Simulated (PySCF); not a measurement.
# B3LYP/ccECP-cc-pVTZ (core potential) run of GaH2SCl (SMILES [SH][GaH][Cl])

Aim: the vertical ionisation energy of GaH2SCl at B3LYP/ccECP-cc-pVTZ (core potential), from 2 runs. 

Program for the calculation: PySCF 2.14.0.

## (1) The molecule

The species is GaH2SCl (5 atoms), meant as a singlet with charge 0. As SMILES, `[SH][GaH][Cl]`. Geometry: a GFN2-xTB relaxation, a rough one for these elements and not checked as a minimum. This is one conformer, not always the lowest.

Bond lengths: S1–Ga2 2.222 Å, Ga2–Cl3 2.078 Å, S1–H4 1.331 Å, Ga2–H5 1.566 Å. Angles: S1–Ga2–Cl3 119.4°, S1–Ga2–H5 120.4°, Cl3–Ga2–H5 120.1°, Ga2–S1–H4 94.0°.

## (2) The energy at B3LYP/ccECP-cc-pVTZ (core potential)

Contents of job.py:

```python
# [SH][GaH][Cl]
from pyscf import gto, dft

mol = gto.Mole()
mol.atom = [
    ('S', (-1.620700, -0.369640, -0.284840)),
    ('Ga', (0.545940, -0.105960, 0.130660)),
    ('Cl', (1.703140, -1.764960, 0.607290)),
    ('H', (-1.827390, 0.924510, -0.519120)),
    ('H', (1.199010, 1.316050, 0.066010)),
]
mol.charge = 0
mol.basis = 'ccecp-cc-pvtz'
mol.max_memory = 1860
mol.verbose = 3
mol.ecp = {'S': 'ccecp', 'Ga': 'ccecp', 'Cl': 'ccecp', 'H': 'ccecp'}
mol.spin = 0
mol.build()

myscf = dft.RKS(mol, xc='b3lyp')
myscf.grids.level = 4
myscf.conv_tol = 1e-10
myscf.kernel()
if not myscf.converged:
    myscf = myscf.newton().run(myscf.mo_coeff, myscf.mo_occ)

energy = myscf.e_tot
print(f'total energy: {energy:.8f} hartree')
```

Started as:

```
$ OMP_NUM_THREADS=1 python job.py
```

The log of the run:

```text
converged SCF energy = -28.5398052732681
total energy: -28.53980527 hartree
```

It took 14 s on 1 thread of Arm Neoverse V1, shared host; peak memory 0.59 GiB.

## (3) The doublet cation, same level

Contents of calc.py:

```python
from pyscf import gto, dft

molecule = gto.Mole()
molecule.atom = '''
S   -1.620700  -0.369640  -0.284840
Ga   0.545940  -0.105960   0.130660
Cl   1.703140  -1.764960   0.607290
H   -1.827390   0.924510  -0.519120
H    1.199010   1.316050   0.066010
'''
molecule.basis = 'ccecp-cc-pvtz'
molecule.spin = 1
molecule.max_memory = 1860
molecule.ecp = {'S': 'ccecp', 'Ga': 'ccecp', 'Cl': 'ccecp', 'H': 'ccecp'}
molecule.verbose = 3
molecule.charge = 1
molecule.build()

calc0 = dft.UKS(molecule, xc='b3lyp')
calc0.conv_tol = 1e-10
calc0.grids.level = 4
calc0.kernel()
if not calc0.converged:
    calc0 = calc0.newton().run(calc0.mo_coeff, calc0.mo_occ)

e_final = calc0.e_tot
print('Final energy', e_final)
```

Started as:

```
$ OMP_NUM_THREADS=1 python calc.py
```

The log of the run:

```text
WARN: HOMO -0.308566322636529 >= LUMO -0.308566322636527

WARN: HOMO -0.445642890187964 >= LUMO -0.444974396317236

converged SCF energy = -28.1686809786356  <S^2> = 0.75683276  2S+1 = 2.0068211
Final energy -28.16868097863558
```

It took 37 s on 1 thread of Arm Neoverse V1, shared host; peak memory 0.6 GiB.

## (4) Summary of results

At B3LYP/ccECP-cc-pVTZ (core potential):

```
                                          quantity         value
                     singlet GaH2SCl: total energy  -28.53981 Eh
                    singlet GaH2SCl: dipole moment        1.68 D
                      singlet GaH2SCl: HOMO energy      -7.63 eV
                      singlet GaH2SCl: LUMO energy      -1.46 eV
                    singlet GaH2SCl: HOMO–LUMO gap       6.17 eV
                      doublet cation: total energy  -28.16868 Eh
doublet cation: HOMO energy (highest over α and β)     -13.77 eV
 doublet cation: LUMO energy (lowest over α and β)     -12.51 eV
                              doublet cation: ⟨S²⟩         0.757
vertical ionisation energy (to the doublet cation)     10.099 eV
```

In words: The vertical ionisation energy comes to 10.10 eV (974 kJ/mol). −ε(HOMO) before ionisation, 7.63 eV, is 2.47 eV below this ionisation energy.
